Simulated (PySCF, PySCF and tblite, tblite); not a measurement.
# C6H10O2: conformers and averaged spectra, part 2 of 2

PySCF and tblite. Atoms count from 0. Earlier steps stand in the parts before.

## (8) Shieldings, conformer 1: PBE0/pcSseg-1 in water

What the job is given:

```
{"job": {"xc": "PBE0", "basis": "pcSseg-1", "solvent": "water", "scf": {"conv": 0.001, "max_cycle": 97}, "kind": "nmr", "pop": false}, "charge": 0, "multiplicity": 1}
C      3.148950    -0.003322    -0.052978
C      1.817494    -0.346103    -0.669782
O      1.670470    -0.871989    -1.740901
O      0.815573     0.025242     0.133425
C     -0.521698    -0.195325    -0.296189
C     -1.434747    -0.821976     0.768215
C     -2.464098     0.289471     0.509163
C     -1.409988     1.058987    -0.302338
H      3.536802     0.888797    -0.540975
H      3.035417     0.187775     1.009124
H      3.848675    -0.815928    -0.226655
H     -0.502996    -0.734048    -1.246911
H     -1.756384    -1.843059     0.579014
H     -0.984882    -0.760610     1.756356
H     -3.300108    -0.045997    -0.099777
H     -2.847209     0.796431     1.391105
H     -0.951069     1.868963     0.259932
H     -1.712965     1.423036    -1.280865
```

Output:

```text
final grid: 143384 points
cycle   1  E = -384.4711580946  dE =  1.240e+00  |g| = 8.941e-01  |ddm| = 3.739e+00
cycle   2  E = -384.2455965477  dE =  2.256e-01  |g| = 1.435e+00  |ddm| = 1.423e+00
cycle   3  E = -384.6127394974  dE = -3.671e-01  |g| = 2.107e-01  |ddm| = 9.706e-01
cycle   4  E = -384.6206092914  dE = -7.870e-03  |g| = 6.696e-02  |ddm| = 1.668e-01
cycle   5  E = -384.6212743394  dE = -6.650e-04  |g| = 2.128e-02  |ddm| = 4.433e-02
converged SCF energy = -384.6212743394

GIAO shielding tensors (ppm)
atom      isotropic    diamagn.    paramagn.     s11        s22        s33       span
  0 C      161.832     249.586     -87.754    140.262    152.770    192.462     52.200
  1 C        8.459     249.347    -240.888    -87.950     40.618     72.710    160.660
  2 O      -60.779     405.485    -466.265   -328.167   -167.172    313.001    641.168
  3 O       81.653     404.290    -322.637   -100.958    168.624    177.292    278.250
  4 C      120.986     245.875    -124.889     80.489    125.476    156.994     76.505
  5 C      155.197     250.414     -95.217    134.340    150.989    180.263     45.923
  6 C      174.051     253.652     -79.601    162.365    174.732    185.055     22.690
  7 C      154.928     250.479     -95.552    133.895    150.571    180.317     46.422
  8 H       29.120      26.854       2.266     26.285     26.888     34.187      7.902
  9 H       29.557      29.775      -0.218     25.016     29.931     33.723      8.706
 10 H       29.393      26.219       3.174     25.342     27.811     35.025      9.683
 11 H       26.007      33.630      -7.624     21.849     27.015     29.156      7.308
 12 H       29.218      30.835      -1.617     25.701     26.859     35.094      9.393
 13 H       29.413      31.620      -2.208     26.530     28.293     33.416      6.886
 14 H       29.842      30.004      -0.162     26.728     26.895     35.902      9.175
 15 H       29.766      29.405       0.361     25.973     26.819     36.506     10.533
 16 H       29.464      31.754      -2.289     26.527     28.392     33.474      6.946
 17 H       29.233      31.005      -1.773     25.708     26.977     35.014      9.306
```

Wall time 36 s (1 thread of Arm Neoverse N1, shared host); peak memory 1.1 GiB.

This run: HOMO -8.18 eV, LUMO 0.31 eV; dipole 2.58 D.

The input is unsound on purpose (SCF threshold far too loose), so these values are not to be used.

## (9) Shieldings, conformer 2: PBE0/pcSseg-1 in water

What the job is given:

```
{"job": {"xc": "PBE0", "basis": "pcSseg-1", "solvent": "water", "scf": {"conv": 0.001, "max_cycle": 97}, "kind": "nmr", "pop": false}, "charge": 0, "multiplicity": 1}
C      3.025091    -0.075648    -0.405208
C      1.520201    -0.156186    -0.485701
O      0.911102    -0.599504    -1.422556
O      0.978256     0.326830     0.636342
C     -0.431232     0.349837     0.829847
C     -1.333115     1.027074    -0.214060
C     -2.332498    -0.129052    -0.048321
C     -1.245051    -0.943999     0.670198
H      3.381200    -0.831777     0.291216
H      3.452548    -0.258563    -1.386064
H      3.324922     0.899494    -0.032549
H     -0.539642     0.790784     1.823780
H     -1.681145     2.027213     0.034469
H     -0.875036     1.033844    -1.198981
H     -3.164227     0.126516     0.604518
H     -2.715364    -0.559232    -0.969373
H     -0.755450    -1.649277     0.004699
H     -1.526213    -1.446542     1.593031
```

Output:

```text
final grid: 143384 points
cycle   1  E = -384.4681705314  dE =  1.247e+00  |g| = 8.924e-01  |ddm| = 3.725e+00
cycle   2  E = -384.2490563057  dE =  2.191e-01  |g| = 1.423e+00  |ddm| = 1.395e+00
cycle   3  E = -384.6092608387  dE = -3.602e-01  |g| = 2.131e-01  |ddm| = 9.609e-01
cycle   4  E = -384.6173796278  dE = -8.119e-03  |g| = 6.382e-02  |ddm| = 1.631e-01
cycle   5  E = -384.6179673818  dE = -5.878e-04  |g| = 2.155e-02  |ddm| = 4.198e-02
converged SCF energy = -384.6179673818

GIAO shielding tensors (ppm)
atom      isotropic    diamagn.    paramagn.     s11        s22        s33       span
  0 C      160.088     248.610     -88.522    135.185    151.305    193.775     58.590
  1 C        5.514     251.304    -245.789    -91.380     40.737     67.186    158.566
  2 O     -101.355     407.189    -508.543   -390.612   -195.398    281.947    672.559
  3 O      109.396     403.302    -293.907    -36.503    137.351    227.339    263.843
  4 C      112.526     245.124    -132.598     78.433    101.880    157.265     78.832
  5 C      158.177     252.135     -93.958    133.727    160.402    180.402     46.675
  6 C      174.898     252.797     -77.898    161.996    177.066    185.633     23.637
  7 C      158.295     252.163     -93.868    133.910    160.454    180.519     46.609
  8 H       29.099      27.355       1.744     25.907     27.761     33.628      7.721
  9 H       29.753      27.082       2.671     25.592     28.431     35.234      9.643
 10 H       29.329      28.055       1.274     25.440     28.780     33.767      8.327
 11 H       27.078      31.562      -4.485     22.883     27.743     30.607      7.724
 12 H       29.450      30.957      -1.507     25.634     26.926     35.790     10.156
 13 H       28.425      32.788      -4.363     25.138     29.004     31.134      5.995
 14 H       29.915      30.075      -0.160     26.721     26.794     36.229      9.508
 15 H       29.814      30.101      -0.287     25.852     27.209     36.381     10.529
 16 H       28.444      32.808      -4.364     25.164     29.020     31.148      5.984
 17 H       29.457      30.961      -1.504     25.629     26.940     35.801     10.172
```

Wall time 37 s (1 thread of Arm Neoverse N1, shared host); peak memory 1.1 GiB.

In short: HOMO -7.89 eV, LUMO 0.24 eV; dipole 2.38 D.

The input is unsound on purpose (SCF threshold far too loose), so these values are not to be used.

## (10) Averages: properties at PBE0/pcSseg-1 in water (faulty)

What the job is given:

```
{"job": {"study": "conf", "smiles": "CC(=O)OC1CCC1", "search": {"seed": 7937, "n_embed": 90, "ff_keep": 18, "window": 3.0, "nmax": 8, "temps": [220, 260, 298.15, 340, 380], "t_ref": 298.15, "order": 0.001}, "level": {"nmr": {"xc": "PBE0", "basis": "pcSseg-1", "solvent": "water", "scf": {"conv": 0.001, "max_cycle": 97}}, "change": "SCF threshold far too loose", "top": 3}, "kind": "conf"}, "charge": 0, "multiplicity": 1}
C      3.148950    -0.003322    -0.052978
C      1.817494    -0.346103    -0.669782
O      1.670470    -0.871989    -1.740901
O      0.815573     0.025242     0.133425
C     -0.521698    -0.195325    -0.296189
C     -1.434747    -0.821976     0.768215
C     -2.464098     0.289471     0.509163
C     -1.409988     1.058987    -0.302338
H      3.536802     0.888797    -0.540975
H      3.035417     0.187775     1.009124
H      3.848675    -0.815928    -0.226655
H     -0.502996    -0.734048    -1.246911
H     -1.756384    -1.843059     0.579014
H     -0.984882    -0.760610     1.756356
H     -3.300108    -0.045997    -0.099777
H     -2.847209     0.796431     1.391105
H     -0.951069     1.868963     0.259932
H     -1.712965     1.423036    -1.280865
```

Output:

```text
conformer  sym    E(xTB)   E(DFT)   G(298.15 K)  weight  dipole/D
    1     C1      0.000    0.000    0.000   0.9615    2.577
    2     C1      1.120    1.580    1.907   0.0385    2.382

mean shielding (ppm) by class
class atoms           220 K      260 K   298.15 K      340 K      380 K
  0 C  0            161.807    161.788    161.764    161.736    161.707
  1 C  1              8.419      8.385      8.346      8.298       8.25
  2 O  2            -61.338    -61.802    -62.341    -63.001    -63.667
  3 O  3             82.035     82.352      82.72     83.172     83.627
  4 C  4             120.87    120.773    120.661    120.523    120.384
  5 C  5,7          155.106    155.143    155.185    155.236    155.288
  6 C  6            174.062    174.072    174.083    174.097    174.111
  7 H  8,9,10        29.357     29.357     29.358     29.358     29.359
  8 H  11            26.021     26.034     26.048     26.065     26.083
  9 H  12,17         29.228     29.231     29.234     29.238     29.241
 10 H  13,16         29.425     29.413       29.4     29.384     29.367
 11 H  14            29.843     29.844     29.845     29.846     29.847
 12 H  15            29.767     29.767     29.768     29.769     29.769
```

It took 73 s on 1 thread of Arm Neoverse N1, shared host. This counts the runs that the step sums up.

The input of this level is altered on purpose: SCF threshold far too loose. Its averages are a test of that setting.

Against the first level, at 298 K (shieldings, ppm; largest changes first):

| atoms | KT3/pcSseg-1 in water | PBE0/pcSseg-1 in water (faulty) | change |
| --- | --- | --- | --- |
| O2 | -38.7 | -62.3 | -23.7 |
| C1 | 20.7 | 8.3 | -12.3 |
| C6 | 169.5 | 174.1 | +4.6 |
| O3 | 78.2 | 82.7 | +4.6 |
| C5, C7 | 151.2 | 155.2 | +4.0 |
| C4 | 117.0 | 120.7 | +3.6 |
| C0 | 162.4 | 161.8 | -0.6 |
| H8, H9, H10 | 29.59 | 29.36 | -0.23 |
| H11 | 25.87 | 26.05 | +0.18 |
| H13, H16 | 29.29 | 29.40 | +0.11 |

Weights: from B3LYP/def2-SVP in water energies 1: 94 %, 2: 6 %; from PBE0/pcSseg-1 in water energies 1: 96 %, 2: 4 % (with a dispersion term where the level has one and the same thermal terms, so they don't follow from the SCF energies alone). Times: 2.1 min and 73 s.

## (11) Results

The summary covers parts 1 to 2.

| quantity | value |
| --- | --- |
| conformers | 2; the first in weight is no. 1 (C1), 94 % at 298 K |
| root-mean-square dipole | 2.37 D |
| averaged 13C shifts (KT3/pcSseg-1 in water) | 164.9, 68.5, 34.3, 23.2, 16.1 ppm |
| averaged 1H shifts (KT3/pcSseg-1 in water) | 5.87, 2.57, 2.45, 2.15, 1.92, 1.81 ppm |

**Reading.** Conformer 1 leads with 94 % at 298 K, and its share goes from 98 % at 220 K to 90 % at 380 K. Among conformers over 5 %, H11 differs by 1.18 ppm, while the average moves by 0.09 ppm from 220 to 380 K. The level with a deliberate fault (SCF threshold far too loose) differs from the sound values by up to 23.7 ppm; the change from KT3/pcSseg-1 in water to PBE0/pcSseg-1 in water (faulty) is part of that gap.
